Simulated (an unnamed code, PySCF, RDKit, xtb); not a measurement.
# C2H2GeSi: a search for the lowest isomer, part 2 of 2

Task: start from the formula C2H2GeSi, draw up candidate structures, narrow them down in stages, and characterise the one that lies lowest at 600 K.

xtb, the unnamed code and PySCF; isolated molecules. The steps go on from the part before.

## (10) c489a at CCSD(T)/def2-TZVP

Contents of input.yaml:

```yaml
crystal:
  periodic: [false, false, false]
  atoms:
    - symbol: C
      position_ang: [-0.326447, -1.323030, -1.212112]
    - symbol: C
      position_ang: [0.792016, -2.181540, -1.261655]
    - symbol: Ge
      position_ang: [2.060963, -3.331040, -0.666399]
    - symbol: Si
      position_ang: [0.189542, -2.206744, 0.575308]
    - symbol: H
      position_ang: [-1.283237, -1.648474, -1.627270]
    - symbol: H
      position_ang: [-0.185454, -0.240183, -1.247902]
basis:
  gaussian: {orbitals: def2-TZVP}
correlation: {method: ccsd_t, frozen_orbitals: {Si: 5, Ge: 9, H: 0, C: 1}}
```

The run is started by

```console
$ dft run input.yaml --threads 2 --pin off --max-ram 4350MiB --events-out events.jsonl --progress --plain --runs-dir runs
```

What it wrote, cut to the lines that bear on the results:

```text
Warning: RAYON_NUM_THREADS=2 ignored (pool sized by the plan → 2); use --threads N
Functional definition: HF
  name "HF"
[...]
1037 factors; integrals over basis functions are off by at most 1.3e-3 eV
[...]
mean field -66426.63293500 eV, -2441.1337347722 hartree, gradient 2.4e-6 eV, S^2 0.000000; 0 other end points of the search recorded, 0 dependent functions left out
16 core orbitals not correlated: weight in the atoms' cores, before any rotation towards them, 1.000 or more for the frozen orbitals, at most 0.000 for the correlated occupied ones
reference -66426.63293500 eV, -2441.1337347722 hartree; 14, 14 occupied and 129, 129 virtual orbitals, 1037 factors
second order -18.02593489 eV of doubles, -0.00000000 eV of singles
cycle   1  -17.35386934 eV  change    6.7e-1 eV  update   1.4e-1
[...]
cycle  11  -18.14885775 eV  change   -9.7e-6 eV  update   1.1e-5
perturbative correction -1.12103868 eV, -0.0411974116 hartree
Total energy: -66445.90283143 eV, -2441.8418904044 hartree
```

Run time: 47 s. Hardware: 2 threads of Intel Xeon at 2.50GHz (Skylake/Cascade Lake), shared host; peak memory 1.2 GiB.

For c702a the log finds that unrestricted Hartree-Fock orbitals lie lower, a sign to watch the closed-shell reference there.

## (11) Putting it together

Energies in kcal/mol from c604a; G adds the thermal terms to the CCSD(T)/def2-TZVP energy. The columns left of the relaxed level are at the tight-binding geometries.

| label | SMILES | spin | GFN2-xTB | HF/STO-3G | r2SCAN-D4/def2-SVP | B3LYP/6-31G* | HF/def2-TZVP | MP2/def2-TZVP | CCSD(T)/def2-TZVP | G | share at equilibrium | T1 |
| --- | --- | --- | --- | --- | --- | --- | --- | --- | --- | --- | --- | --- |
| c604a | [CH2]1[C]2[Si][Ge]12 ‡ | singlet | 0.0 | 0.0 | 0.0 | 0.0 | 0.0 | 0.0 | 0.0 | 0.0 | 97.8 % | 0.015 |
| c489a | [CH2]1[C]2[Ge][Si]12 ‡ | singlet | -0.4 | -5.7 | 2.7 | 4.9 | 6.8 | 3.5 | 4.6 | 4.6 | 2.1 % | 0.014 |
| c702a | [CH]1[CH][Ge][Si]1 ‡ | singlet | -10.5 | -12.2 | 13.2 | 8.7 | 5.5 | 13.7 | 9.5 | 8.3 | 0.1 % | 0.021 |

‡ marks the bonded skeleton alone, with all bonds drawn single: no Lewis structure was assigned that passes a check against the bond lengths.

Lowest found: c604a, `[CH2]1[C]2[Si][Ge]12` ‡, a singlet of point group Cs. Bond lengths: C1–C2 1.400 Å, C2–Ge3 2.032 Å, C2–Si4 1.728 Å, C1–H5 1.091 Å, C1–H6 1.091 Å. Angles: C1–C2–Ge3 78.3°, C1–C2–Si4 161.4°, Ge3–C2–Si4 83.2°, C2–C1–H5 120.4°, C2–C1–H6 120.4°, H5–C1–H6 114.2°. A long bond or contact: C1–Ge3 2.221 Å.

```xyz
6

C     0.7067   -1.4324   -1.3819
C    -0.4171   -2.2298   -1.1346
Ge    0.2796   -1.9026    0.7464
Si   -1.6314   -3.1376   -0.3047
H     1.6307   -1.8790   -1.7518
H     0.5914   -0.3760   -1.6283
```

‡ marks the bonded skeleton alone, with all bonds drawn single: no Lewis structure was assigned that passes a check against the bond lengths.

## (12) Density, orbitals and dipole (PBE0/def2-TZVPD)

Contents of input.yaml:

```yaml
crystal:
  periodic: [false, false, false]
  atoms:
    - {symbol: C, position_ang: [0.706691, -1.432397, -1.381914]}
    - {symbol: C, position_ang: [-0.417103, -2.229792, -1.134592]}
    - {symbol: Ge, position_ang: [0.279648, -1.902560, 0.746368]}
    - {symbol: Si, position_ang: [-1.631421, -3.137650, -0.304679]}
    - {symbol: H, position_ang: [1.630723, -1.878964, -1.751759]}
    - {symbol: H, position_ang: [0.591431, -0.375958, -1.628273]}
basis:
  gaussian:
    orbitals: def2-TZVPD
magnetization:
  spin_polarized: false
  initial_magnetization: 0
hamiltonian:
  xc: pbe0
output: {forces: true, orbitals: {seedname: orbitals}}
```

The run is started by

```console
$ dft run input.yaml --threads 2 --pin off --max-ram 4350MiB --events-out events.jsonl --progress --plain --runs-dir runs
```

What it wrote, cut to the lines that bear on the results:

```text
Warning: RAYON_NUM_THREADS=2 ignored (pool sized by the plan → 2); use --threads N
Functional definition: PBE0
  name "PBE0"
[...]
1172 factors; their error is unknown
[...]
mean field -66488.24509450 eV, -2443.3979398717 hartree, gradient 1.6e-5 eV, S^2 0.000000; 0 other end points of the search recorded, 0 dependent functions left out
[...]
reference -66488.24512417 eV, -2443.3979409620 hartree; 30, 30 occupied and 159, 159 virtual orbitals, 1172 factors
Total energy: -66488.24512417 eV, -2443.3979409620 hartree
Atom 0 at     0.706691    -1.432397    -1.381914 Å, force    -0.160420    -0.133797     0.277953 eV/Å
Atom 1 at    -0.417103    -2.229792    -1.134592 Å, force     0.058414     0.014047     0.320525 eV/Å
Atom 2 at     0.279648    -1.902560     0.746368 Å, force    -0.226172    -0.099539    -0.691765 eV/Å
Atom 3 at    -1.631421    -3.137650    -0.304679 Å, force     0.433198     0.301316    -0.021577 eV/Å
Atom 4 at     1.630723    -1.878964    -1.751759 Å, force    -0.085462     0.006624     0.061340 eV/Å
Atom 5 at     0.591431    -0.375958    -1.628273 Å, force    -0.019558    -0.088652     0.053525 eV/Å
Dipole moment:     0.244046     0.164877     0.047153 e Å
```

Run time: 11 s. Hardware: 2 threads of Intel Xeon at 2.50GHz (Skylake/Cascade Lake), shared host.

## (13) Frequencies after a tight-binding relaxation (GFN2-xTB)

Contents of start.xyz:

```xyz
6
c604a
C      0.706691    -1.432397    -1.381914
C     -0.417103    -2.229792    -1.134592
Ge     0.279648    -1.902560     0.746368
Si    -1.631421    -3.137650    -0.304679
H      1.630723    -1.878964    -1.751759
H      0.591431    -0.375958    -1.628273
```

The run is started by

```console
$ xtb start.xyz --gfn 2 --ohess tight
```

What it wrote, cut to the lines that bear on the results:

```text
* xtb version 6.7.1
[...]
          :  # basis functions                  30          :
[...]
          :  # electrons                        18          :
[...]
          :  Hamiltonian                  GFN2-xTB          :
[...]
          :  net charge                          0          :
          :  unpaired electrons                  0          :
[...]
   *** convergence criteria satisfied after 19 iterations ***
[...]
   *** GEOMETRY OPTIMIZATION CONVERGED AFTER 8 ITERATIONS ***
[...]
   *** convergence criteria satisfied after 3 iterations ***
[...]
         ::                     SUMMARY                     ::
         :::::::::::::::::::::::::::::::::::::::::::::::::::::
         :: total energy              -8.826191480343 Eh    ::
         :: gradient norm              0.000297120346 Eh/a0 ::
         :: HOMO-LUMO gap              2.181494852017 eV    ::
         ::.................................................::
         :: SCC energy                -8.927331017999 Eh    ::
         :: -> isotropic ES            0.000028746119 Eh    ::
         :: -> anisotropic ES         -0.000463925684 Eh    ::
         :: -> anisotropic XC         -0.001797251823 Eh    ::
         :: -> dispersion             -0.004382513071 Eh    ::
         :: repulsion energy           0.101139537656 Eh    ::
         :: add. restraining           0.000000000000 Eh    ::
         :: total charge              -0.000000000000 e     ::
         :::::::::::::::::::::::::::::::::::::::::::::::::::::
[...]
         9        2.0000           -0.2959564              -8.0534 (HOMO)
        10                         -0.2157884              -5.8719 (LUMO)
[...]
     #   Z          covCN         q      C6AA      α(0)
     1   6 C        3.688    -0.088    22.392     6.773
     2   6 C        2.738    -0.225    33.991     9.546
     3  32 Ge       2.533     0.109   221.671    29.202
     4  14 Si       1.689     0.235   192.813    29.520
     5   1 H        0.924    -0.016     3.342     2.859
     6   1 H        0.924    -0.016     3.342     2.859
[...]
          | TOTAL ENERGY               -8.826191480058 Eh   |
          | TOTAL ENTHALPY             -8.790160864733 Eh   |
          | TOTAL FREE ENERGY          -8.825926682588 Eh   |
          | GRADIENT NORM               0.000296815497 Eh/α |
[...]
```

## (14) Electronic excitations (TD-B3LYP/def2-SVPD)

An in-house driver calls PySCF's response routines at TD-B3LYP/def2-SVPD; it has no typed input.

What it wrote:

```text
coarse grid: 29136 points
cycle   1  E = -2443.4064357638  dE = -2.144e-01  |g| = 6.104e-01  |ddm| = 3.597e+00
cycle   2  E = -2442.8723955909  dE =  5.340e-01  |g| = 1.367e+00  |ddm| = 2.326e+00
cycle   3  E = -2443.4852303793  dE = -6.128e-01  |g| = 1.830e-01  |ddm| = 1.832e+00
cycle   4  E = -2443.4959416040  dE = -1.071e-02  |g| = 6.575e-02  |ddm| = 3.349e-01
cycle   5  E = -2443.4968210750  dE = -8.795e-04  |g| = 3.118e-02  |ddm| = 1.363e-01
cycle   6  E = -2443.4971239679  dE = -3.029e-04  |g| = 4.667e-03  |ddm| = 4.941e-02
cycle   7  E = -2443.4971305195  dE = -6.552e-06  |g| = 2.130e-03  |ddm| = 1.113e-02
final grid: 58128 points
cycle   8  E = -2443.4970986667  dE =  6.539e-06  |g| = 4.864e-03  |ddm| = 1.300e-02
cycle   9  E = -2443.4970557466  dE =  4.292e-05  |g| = 1.232e-02  |ddm| = 2.784e-02
cycle  10  E = -2443.4971062421  dE = -5.050e-05  |g| = 1.350e-03  |ddm| = 1.849e-02
cycle  11  E = -2443.4971069134  dE = -6.713e-07  |g| = 1.384e-04  |ddm| = 2.553e-03
cycle  12  E = -2443.4971069184  dE = -5.049e-09  |g| = 2.013e-05  |ddm| = 1.852e-04
cycle  13  E = -2443.4971069185  dE = -1.096e-10  |g| = 3.027e-06  |ddm| = 3.670e-05
converged SCF energy = -2443.4971069185

Static polarisability (au): isotropic 87.385, principal 60.701 89.071 112.383

Singlet excitations
state   eV       nm        f      main configurations
  1   2.8478    435.4   0.00070   H->L 0.99
  2   3.7921    327.0   0.01727   H-1->L 0.92
  3   4.0361    307.2   0.00125   H->L+1 0.97
  4   4.3284    286.4   0.00781   H-2->L 0.95
  5   4.5491    272.5   0.00192   H->L+2 0.51, H-1->L+1 0.47
  6   4.7338    261.9   0.00835   H-3->L 0.84, H-1->L+2 0.12
  7   4.8205    257.2   0.00059   H-1->L+2 0.84, H-3->L 0.11
  8   5.4919    225.8   0.04889   H->L+4 0.43, H->L+3 0.26, H->L+2 0.14

Triplet excitations (Tamm-Dancoff, eV): 2.4220 2.7154 3.5771
```

The roots found:

| excited state | energy (eV) | strength |
| --- | --- | --- |
| 1 | 2.848 | 0.0007 |
| 2 | 3.792 | 0.0173 |
| 3 | 4.036 | 0.0013 |
| 4 | 4.328 | 0.0078 |
| 5 | 4.549 | 0.0019 |
| 6 | 4.734 | 0.0083 |
| 7 | 4.821 | 0.0006 |
| 8 | 5.492 | 0.0489 |

## (15) NMR shieldings (GIAO PBE0/pcSseg-1)

An in-house driver calls PySCF's response routines at GIAO PBE0/pcSseg-1; it has no typed input.

What it wrote:

```text
coarse grid: 29136 points
cycle   1  E = -2443.0243002462  dE = -2.702e-01  |g| = 9.093e-01  |ddm| = 2.708e+00
cycle   2  E = -2442.6398511028  dE =  3.844e-01  |g| = 1.390e+00  |ddm| = 1.732e+00
cycle   3  E = -2443.0568502711  dE = -4.170e-01  |g| = 4.312e-01  |ddm| = 1.640e+00
cycle   4  E = -2443.1164502936  dE = -5.960e-02  |g| = 8.938e-02  |ddm| = 4.857e-01
cycle   5  E = -2443.1175016964  dE = -1.051e-03  |g| = 4.704e-02  |ddm| = 1.632e-01
cycle   6  E = -2443.1183113407  dE = -8.096e-04  |g| = 1.105e-02  |ddm| = 8.842e-02
cycle   7  E = -2443.1183435315  dE = -3.219e-05  |g| = 3.865e-03  |ddm| = 1.365e-02
cycle   8  E = -2443.1183474267  dE = -3.895e-06  |g| = 3.935e-04  |ddm| = 3.480e-03
final grid: 58128 points
cycle   9  E = -2443.1183516911  dE =  5.102e-08  |g| = 6.026e-04  |ddm| = 1.386e-03
cycle  10  E = -2443.1183513028  dE =  3.882e-07  |g| = 1.236e-03  |ddm| = 2.122e-03
cycle  11  E = -2443.1183518046  dE = -5.018e-07  |g| = 1.728e-04  |ddm| = 1.421e-03
cycle  12  E = -2443.1183518137  dE = -9.102e-09  |g| = 2.453e-05  |ddm| = 1.960e-04
cycle  13  E = -2443.1183518139  dE = -1.946e-10  |g| = 6.601e-06  |ddm| = 3.274e-05
converged SCF energy = -2443.1183518139

GIAO shielding tensors (ppm)
atom      isotropic    diamagn.    paramagn.     s11        s22        s33       span
  0 C      103.690     253.963    -150.273     27.591    133.995    149.484    121.892
  1 C     -103.038     265.259    -368.297   -146.019   -142.741    -20.353    125.666
  2 Ge     855.216    2759.375   -1904.159  -1231.518    964.768   2832.397   4063.915
  3 Si     338.447     879.013    -540.566     17.974    461.765    535.603    517.628
  4 H       25.896      28.277      -2.381     20.584     24.912     32.193     11.609
  5 H       25.896      31.559      -5.663     20.584     24.912     32.193     11.609
```

Isotropic shieldings (absolute, not shifts):

| atoms | shielding (ppm) |
| --- | --- |
| C1 | 103.7 |
| C2 | -103.0 |
| Ge3 | 855.2 |
| Si4 | 338.4 |
| H5 | 25.90 |
| H6 | 25.90 |

## (16) The cation at the same geometry (PBE0/def2-TZVPD)

input.yaml, as its differences from that of step 12:

```diff
@@ -12,7 +12,7 @@
     orbitals: def2-TZVPD
+total_charge: 1
 magnetization:
-  spin_polarized: false
-  initial_magnetization: 0
+  spin_polarized: true
+  initial_magnetization: 1
 hamiltonian:
-  xc: pbe0
-output: {forces: true, orbitals: {seedname: orbitals}}
+  xc: {name: PBE0}
```

The run is started by

```console
$ dft run input.yaml --threads 2 --pin off --max-ram 4350MiB --events-out events.jsonl --progress --plain --runs-dir runs
```

What it wrote:

```text
Warning: RAYON_NUM_THREADS=2 ignored (pool sized by the plan → 2); use --threads N
Functional definition: PBE0
  name "PBE0"
  parameter a = 0.25
  parameter kappa = 0.804
  parameter beta = 0.06672455060314922
  exchange = (1 - a)*pbe_x(kappa = kappa, mu = beta*pi^2/3) + a*exact_x
  correlation = pbe_c(beta = beta)
1172 factors; their error is unknown
mean field evaluation 1: about -66436.9286 eV, gradient 8.7e1 eV
mean field evaluation 2: about -66137.3798 eV, gradient 1.7e2 eV
mean field evaluation 4: about -66468.8460 eV, gradient 4.0e1 eV
mean field evaluation 8: about -66479.4913 eV, gradient 1.2e0 eV
mean field evaluation 16: about -66479.7564 eV, gradient 1.4e-2 eV
mean field evaluation 32: about -66479.7564 eV, gradient 2.4e-5 eV
mean field -66479.75641278 eV, -2443.0859865724 hartree, gradient 6.3e-6 eV, S^2 0.764065; 4 other end points of the search recorded, 0 dependent functions left out
reference -66479.75644036 eV, -2443.0859875858 hartree; 30, 29 occupied and 159, 160 virtual orbitals, 1172 factors
Total energy: -66479.75644036 eV, -2443.0859875858 hartree
```

Wall time 28 s (2 threads of Intel Xeon at 2.50GHz (Skylake/Cascade Lake), shared host); peak memory 0.61 GiB.

Difference from the parent: 8.49 eV.

## (17) The anion at the same geometry (PBE0/def2-TZVPD)

Contents of input.yaml:

```yaml
crystal:
  periodic: [false, false, false]
  atoms:
    - symbol: C
      position_ang: [0.706691, -1.432397, -1.381914]
    - symbol: C
      position_ang: [-0.417103, -2.229792, -1.134592]
    - symbol: Ge
      position_ang: [0.279648, -1.902560, 0.746368]
    - symbol: Si
      position_ang: [-1.631421, -3.137650, -0.304679]
    - symbol: H
      position_ang: [1.630723, -1.878964, -1.751759]
    - symbol: H
      position_ang: [0.591431, -0.375958, -1.628273]
basis:
  gaussian:
    orbitals: def2-TZVPD
magnetization:
  spin_polarized: true
  initial_magnetization: 1
hamiltonian:
  xc: pbe0
scf:
  lower_state_search: off
total_charge: -1
```

The run is started by

```console
$ dft run input.yaml --threads 2 --pin off --max-ram 4350MiB --events-out events.jsonl --progress --plain --runs-dir runs
```

What it wrote, cut to the lines that bear on the results:

```text
Warning: RAYON_NUM_THREADS=2 ignored (pool sized by the plan → 2); use --threads N
Functional definition: PBE0
  name "PBE0"
[...]
1172 factors; their error is unknown
[...]
mean field -66488.81591122 eV, -2443.4189169994 hartree, gradient 4.4e-6 eV, S^2 0.759308; 0 other end points of the search recorded, 0 dependent functions left out
reference -66488.81594091 eV, -2443.4189180902 hartree; 31, 30 occupied and 158, 159 virtual orbitals, 1172 factors
Total energy: -66488.81594091 eV, -2443.4189180902 hartree
Checks for a lower state left out: stability, starts, cluster_reference, orbital_swaps, neighbouring_geometries, increment
```

Wall time 12 s (2 threads of Intel Xeon at 2.50GHz (Skylake/Cascade Lake), shared host).

Parent less the species with the added electron: 0.57 eV.

## (18) The triplet at the same geometry (PBE0/def2-TZVPD)

Contents of input.yaml:

```yaml
crystal:
  periodic: [false, false, false]
  atoms:
    - {symbol: C, position_ang: [0.706691, -1.432397, -1.381914]}
    - {symbol: C, position_ang: [-0.417103, -2.229792, -1.134592]}
    - {symbol: Ge, position_ang: [0.279648, -1.902560, 0.746368]}
    - {symbol: Si, position_ang: [-1.631421, -3.137650, -0.304679]}
    - {symbol: H, position_ang: [1.630723, -1.878964, -1.751759]}
    - {symbol: H, position_ang: [0.591431, -0.375958, -1.628273]}
basis:
  gaussian: {orbitals: def2-TZVPD}
total_charge: 0
magnetization: {spin_polarized: true, initial_magnetization: 2}
hamiltonian: {xc: pbe0}
```

The run is started by

```console
$ dft run input.yaml --threads 2 --pin off --max-ram 4350MiB --events-out events.jsonl --progress --plain --runs-dir runs
```

What it wrote:

```text
Warning: RAYON_NUM_THREADS=2 ignored (pool sized by the plan → 2); use --threads N
Functional definition: PBE0
  name "PBE0"
  parameter a = 0.25
  parameter kappa = 0.804
  parameter beta = 0.06672455060314922
  exchange = (1 - a)*pbe_x(kappa = kappa, mu = beta*pi^2/3) + a*exact_x
  correlation = pbe_c(beta = beta)
1172 factors; their error is unknown
mean field evaluation 1: about -66471.1758 eV, gradient 5.1e1 eV
mean field evaluation 2: about -66394.0790 eV, gradient 1.1e2 eV
mean field evaluation 4: about -66484.9098 eV, gradient 1.0e1 eV
mean field evaluation 8: about -66485.5916 eV, gradient 2.4e-1 eV
mean field evaluation 16: about -66485.8246 eV, gradient 5.7e-3 eV
mean field evaluation 32: about -66485.8246 eV, gradient 1.6e-5 eV
mean field -66485.82459686 eV, -2443.3089882240 hartree, gradient 1.6e-5 eV, S^2 2.012515; 6 other end points of the search recorded, 0 dependent functions left out
reference -66485.82462755 eV, -2443.3089893520 hartree; 31, 29 occupied and 158, 160 virtual orbitals, 1172 factors
Total energy: -66485.82462755 eV, -2443.3089893520 hartree
```

Wall time 38 s (2 threads of Intel Xeon at 2.50GHz (Skylake/Cascade Lake), shared host); peak memory 0.64 GiB.

It lies 2.42 eV above the singlet.

## (19) Stability of the closed-shell solution (PBE0/def2-SVP)

Contents of run.py:

```python
# [CH2]1[C]2=[Si]=[Ge]12
from pyscf import gto, dft

molecule = gto.M(
    atom='''
C      0.706691    -1.432397    -1.381914
C     -0.417103    -2.229792    -1.134592
Ge     0.279648    -1.902560     0.746368
Si    -1.631421    -3.137650    -0.304679
H      1.630723    -1.878964    -1.751759
H      0.591431    -0.375958    -1.628273
''',
    max_memory=3100,
    basis='def2-svp',
    verbose=3,
    charge=0,
)

mf = dft.RKS(molecule)
mf.xc = 'pbe0'
mf = mf.density_fit(auxbasis='def2-universal-jkfit')
mf.max_cycle = 100
mf.grids.level = 3
mf.kernel()
if not mf.converged:
    mf = mf.newton().run(mf.mo_coeff, mf.mo_occ)

e_tot = mf.e_tot
print('E = %.10f Eh' % e_tot)
mo_i, mo_e, stable_i, stable_e = mf.stability(internal=True, external=True, return_status=True)
print('stable: internal', stable_i, 'external', stable_e)
```

The run is started by

```console
$ OMP_NUM_THREADS=2 python run.py
```

What it wrote:

```text
converged SCF energy = -2442.95113477938
E = -2442.9511347794 Eh
<class 'pyscf.df.df_jk.DFRKS'> wavefunction is stable in the internal stability analysis
<class 'pyscf.df.df_jk.DFRKS'> wavefunction is stable in the real -> complex stability analysis
<class 'pyscf.df.df_jk.DFRKS'> wavefunction is stable in the RHF/RKS -> UHF/UKS stability analysis
stable: internal True external True
```

## (20) Results

The summary covers parts 1 to 2.

| quantity | value |
| --- | --- |
| lowest structure found | [CH2]1[C]2[Si][Ge]12 ‡, singlet, Cs |
| next finalist | [CH2]1[C]2[Ge][Si]12 ‡, singlet, 4.6 kcal/mol higher in G |
| share at equilibrium, among the finalists | 97.8 % |
| funnel | 106 starts, 60 minima at GFN2-xTB, 19 screening runs, 4 relaxed, 3 ranked |
| harmonic wavenumbers, lowest and highest (B3LYP/6-31G*) | 248 and 3176 cm⁻¹ |
| rotational constants, same geometry | 0.2139, 0.1215, 0.0787 cm⁻¹ |
| dipole moment (PBE0/def2-TZVPD) | 1.43 D |
| HOMO energy (PBE0/def2-TZVPD) | -6.57 eV |
| LUMO energy (PBE0/def2-TZVPD) | -2.23 eV |
| HOMO–LUMO gap (PBE0/def2-TZVPD) | 4.35 eV |
| lowest excitation (TD-B3LYP/def2-SVPD) | 2.85 eV (f = 0.001) |
| strongest of the states computed, same level | 5.49 eV (f = 0.049) |
| lowest triplet excitation, same level, Tamm-Dancoff | 2.42 eV |
| vertical ionisation energy | 8.49 eV |
| vertical electron affinity | 0.57 eV |
| vertical triplet less singlet | +2.42 eV |

**Reading.** The lowest structure found is `[CH2]1[C]2[Si][Ge]12` ‡. Among the finalists first place is clear (4.6 kcal/mol); structures outside the list aren't covered. r2SCAN-D4/def2-SVP, B3LYP/6-31G*, HF/def2-TZVP and MP2/def2-TZVP already put its bonding pattern lowest among the structures in one piece; GFN2-xTB and HF/STO-3G favour the singlet [CH]1[CH][Ge][Si]1 ‡. A large T1 diagnostic among the finalists warns that one reference determinant may not suffice. It concerns: the finalist [CH]1[CH][Ge][Si]1 ‡ (singlet). The search is not exhaustive (a finite list of starts, one conformer a finalist), so a lower isomer can't be ruled out. Patterns outside the rules of the enumeration were met only by chance. The lowest isomer need not be the one that is made and kept in a bottle, which depends on barriers.

‡ marks the bonded skeleton alone, with all bonds drawn single: no Lewis structure was assigned that passes a check against the bond lengths.
